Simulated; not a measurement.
**CH5AlO2Si: vertical energies of changing the electron count in Python**

Wanted for CH5AlO2Si: vertical energies of changing the electron count.

Program: the Python package of the program. Level of theory: r2SCAN+D4/def2-SVPD. These are calculated values, not measurements.

## Step 1: Starting point

Bond lengths: O1–Al2 1.792 Å, Al2–C3 1.944 Å, Al2–Si4 2.461 Å, C3–Si4 1.903 Å, Si4–O5 1.666 Å, O1–H6 0.995 Å, C3–H7 1.144 Å, C3–H8 1.105 Å, Si4–H9 1.398 Å, O5–H10 0.986 Å. Angles (14 of 17 angles, heavy atoms first): O1–Al2–C3 155.7°, O1–Al2–Si4 154.7°, C3–Al2–Si4 49.5°, Al2–C3–Si4 79.5°, Al2–Si4–C3 51.0°, Al2–Si4–O5 112.1°, C3–Si4–O5 112.2°, Al2–O1–H6 107.0°, Al2–C3–H7 116.6°, Al2–C3–H8 118.9°, Si4–C3–H7 109.6°, Si4–C3–H8 113.1°, Al2–Si4–H9 129.7°, C3–Si4–H9 108.2°.

ch5alo2si.xyz, read by the script:

```xyz
10

O    -3.10660   -0.25380    0.57350
Al   -1.40740   -0.08710    0.02990
C     0.14640    0.85240   -0.66320
Si    0.90530   -0.85640   -0.30860
O     1.77430   -0.87560    1.11240
H    -3.14130    0.05790    1.51820
H     0.62140    1.63290    0.02550
H     0.17250    1.12410   -1.73440
H     1.53700   -1.30380   -1.47290
H     2.58150   -0.34160    0.92260
```

## Step 2: The script

run_ip.py reads:

```python
from dataclasses import dataclass
import logging
import sys

import dft as az

logging.basicConfig(stream=sys.stdout, format='%(levelname)s %(message)s')
logger = logging.getLogger('run')
logger.setLevel(logging.INFO)


@dataclass
class Options:
    basis: str = 'def2-SVPD'
    functional: str = 'r2scan'
    dispersion: str = 'd4'


opts = Options()


def energy(molecule, charge=0, unpaired=0):
    calc = (
        molecule.calculation()
        .basis(gaussian=opts.basis)
        .functional(opts.functional, dispersion=opts.dispersion)
    )
    if charge:
        calc = calc.charge(charge)
    if unpaired:
        calc = calc.spin('collinear', total=unpaired)
    return calc.run(threads=1, pin='off').report['free_energy_ev']


def main() -> None:
    mol = az.Crystal.molecule_from_extxyz('ch5alo2si.xyz')

    parent = energy(mol, 0, 0)
    cation = energy(mol, 1, 1)
    logger.info(f'E(N)   = {parent:.5f} eV')
    logger.info(f'E(N-1) = {cation:.5f} eV  (1 unpaired)')
    logger.info(f'vertical ionisation energy {cation - parent:.3f} eV')
    anion = energy(mol, -1, 1)
    logger.info(f'E(N+1) = {anion:.5f} eV  (1 unpaired)')
    logger.info(f'vertical electron affinity {parent - anion:.3f} eV' + ('' if anion < parent else ' (unbound in this basis)'))
    logger.info(f'fundamental gap IP - EA = {cation + anion - 2 * parent:.3f} eV')


if __name__ == '__main__':
    main()
```

## Step 3: The calls as engine input

The package turns the script's settings into the engine's input (first run):

```yaml
crystal:
  periodic: [false, false, false]
  atoms:
    - { symbol: O, position_ang: [-3.1066, -0.2538, 0.5735] }
    - { symbol: Al, position_ang: [-1.4074, -0.0871, 0.0299] }
    - { symbol: C, position_ang: [0.1464, 0.8524, -0.6632] }
    - { symbol: Si, position_ang: [0.9053, -0.8564, -0.3086] }
    - { symbol: O, position_ang: [1.7743, -0.8756, 1.1124] }
    - { symbol: H, position_ang: [-3.1413, 0.0579, 1.5182] }
    - { symbol: H, position_ang: [0.6214, 1.6329, 0.0255] }
    - { symbol: H, position_ang: [0.1725, 1.1241, -1.7344] }
    - { symbol: H, position_ang: [1.537, -1.3038, -1.4729] }
    - { symbol: H, position_ang: [2.5815, -0.3416, 0.9226] }
basis:
  gaussian:
    orbitals: def2-SVPD
hamiltonian:
  xc: r2scan
  dispersion: d4
```

## Step 4: The run

On the command line:

```bash
$ python run_ip.py
```

Standard output:

```text
INFO E(N)   = -19675.45867 eV
INFO E(N-1) = -19668.16392 eV  (1 unpaired)
INFO vertical ionisation energy 7.295 eV
INFO E(N+1) = -19675.67839 eV  (1 unpaired)
INFO vertical electron affinity 0.220 eV
INFO fundamental gap IP - EA = 7.075 eV
```

Wall time 1.7 min (1 thread of Intel Xeon Platinum 8375C at 2.90GHz (Ice Lake), shared host); peak memory 0.53 GiB.

## Step 5: What changed from run to run

The engine's inputs for the other runs:

Run 2, against run 1:

```diff
@@ -19,0 +20,4 @@
+magnetization:
+  spin_polarized: true
+  initial_magnetization: 1.0
+total_charge: 1.0
```

Run 3, against run 1:

```diff
@@ -19,0 +20,4 @@
+magnetization:
+  spin_polarized: true
+  initial_magnetization: 1.0
+total_charge: -1.0
```

Lines on the test bed's own set-up are left out of the output.

## Step 6: The runs side by side

From the records of these 3 runs:

```
run                system  unpaired or total moment  energy (eV)  <S²>  SCF cycles  CPU time (s)
  1             CH5AlO2Si                   not set  -19675.4587  0.00          20           7.8
  2  CH5AlO2Si, charge +1                         1  -19668.1639  0.75          22            18
  3  CH5AlO2Si, charge -1                         1  -19675.6784  0.76          64            75
```

Totals carry meaning only in balanced differences at one level of theory.

## Step 7: Results

| quantity | value |
| --- | --- |
| vertical ionisation energy | 7.295 eV |
| vertical electron affinity | 0.220 eV |
| runs compared | 3 |

The ionisation energy is a difference of two total energies at the neutral geometry. The anion lies below the neutral molecule at this geometry. At this unrelaxed geometry removing an electron costs 7.29 eV and adding one releases 0.22 eV. The geometry is a force-field or estimated start, not a minimum of this method, and the basis set is short of its limit. All parts are taken at fixed geometry, without zero-point energy. At an unrelaxed start these energies can be a whole eV from those at the minimum, and a small affinity can change sign.
